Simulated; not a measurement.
# C2H9NZn: the cost of one run

The runs use an electronic-structure code, Gaussian basis; PBE0-D4, def2-SVP first, then def2-TZVP.

152 further runs of the same task are left out: 152 set aside as unsound or not needed. Runs told in other sessions of the task aren't counted.

## (1) Where the work starts

The guess: 13 atoms, charge 0, spin multiplicity 1.

Atoms are counted from 1 here; the program's logs count them from 0.

Bond lengths: Zn1–C2 2.284 Å, Zn1–C3 2.026 Å, Zn1–H4 1.917 Å, Zn1–N5 2.048 Å, C2–H6 1.093 Å, C2–H7 1.094 Å, C2–H8 1.091 Å, C3–H9 1.086 Å, C3–H10 1.084 Å, C3–H11 1.085 Å, H4–N5 1.294 Å, N5–H12 1.014 Å, N5–H13 1.014 Å. Angles: C2–Zn1–C3 136.0°, C2–Zn1–H4 39.7°, C2–Zn1–N5 77.6°, C3–Zn1–H4 175.6°, C3–Zn1–N5 146.4°, H4–Zn1–N5 37.9°, Zn1–C2–H6 96.0°, Zn1–C2–H7 93.8°, Zn1–C2–H8 144.9°, H6–C2–H7 108.5°, H6–C2–H8 105.4°, H7–C2–H8 105.0°, Zn1–C3–H9 111.2°, Zn1–C3–H10 111.6°, Zn1–C3–H11 111.1°, H9–C3–H10 107.6°, H9–C3–H11 107.5°, H10–C3–H11 107.7° and more.

Coordinates:

```mol
C2H9NZn
  3D, bonds by distance, orders not assigned

 13 13  0  0  0  0  0  0  0  0999 V2000
   -0.4002    0.0663   -0.2878 Zn  0  0
    1.3144   -0.7077    1.0071 C   0  0
   -1.8776   -0.7648   -1.3977 C   0  0
    1.0564    0.7176    0.7742 H   0  0
    0.4977    1.7988    0.3351 N   0  0
    0.6877   -1.2820    1.6946 H   0  0
    1.6902   -1.3844    0.2335 H   0  0
    2.1938   -0.4240    1.5863 H   0  0
   -2.8333   -0.7077   -0.8860 H   0  0
   -1.6801   -1.8103   -1.6063 H   0  0
   -1.9863   -0.2534   -2.3483 H   0  0
    1.1479    2.3610   -0.2033 H   0  0
    0.1893    2.3904    1.0987 H   0  0
  1  2  8  0
  1  3  8  0
  1  4  8  0
  1  5  8  0
  2  6  8  0
  2  7  8  0
  2  8  8  0
  3  9  8  0
  3 10  8  0
  3 11  8  0
  4  5  8  0
  5 12  8  0
  5 13  8  0
M  END
```

Distances that are to change: Zn1–N5 2.05 Å, C2–H4 1.47 Å, Zn1–C2 2.28 Å, H4–N5 1.29 Å.

## (2) Constrained relaxation of the guess

hold/in.yaml reads:

```yaml
crystal:
  periodic: [false, false, false]
  atoms:
    - {symbol: Zn, position_ang: [-0.400200, 0.066300, -0.287800]}
    - {symbol: C, position_ang: [1.314400, -0.707700, 1.007100]}
    - {symbol: C, position_ang: [-1.877600, -0.764800, -1.397700]}
    - {symbol: H, position_ang: [1.056400, 0.717600, 0.774200]}
    - {symbol: N, position_ang: [0.497700, 1.798800, 0.335100]}
    - {symbol: H, position_ang: [0.687700, -1.282000, 1.694600]}
    - {symbol: H, position_ang: [1.690200, -1.384400, 0.233500]}
    - {symbol: H, position_ang: [2.193800, -0.424000, 1.586300]}
    - {symbol: H, position_ang: [-2.833300, -0.707700, -0.886000]}
    - {symbol: H, position_ang: [-1.680100, -1.810300, -1.606300]}
    - {symbol: H, position_ang: [-1.986300, -0.253400, -2.348300]}
    - {symbol: H, position_ang: [1.147900, 2.361000, -0.203300]}
    - {symbol: H, position_ang: [0.189300, 2.390400, 1.098700]}
basis:
  gaussian: {orbitals: def2-SVP}
hamiltonian: {xc: pbe0, dispersion: d4}
relax: {f_tol: 0.04, max_steps: 150, escape_saddle: false, constraints: [{distance: [0, 4]}, {distance: [1, 3]}, {distance: [0, 1]}, {distance: [3, 4]}]}
```

The run is started by

```console
$ dft run in.yaml --threads 8 --pin off --events-out ev --progress --plain --max-ram 19148MiB
```

**Question.** How long does this run take on 8 threads of Arm Neoverse V1, shared host?

About 6.5 s.
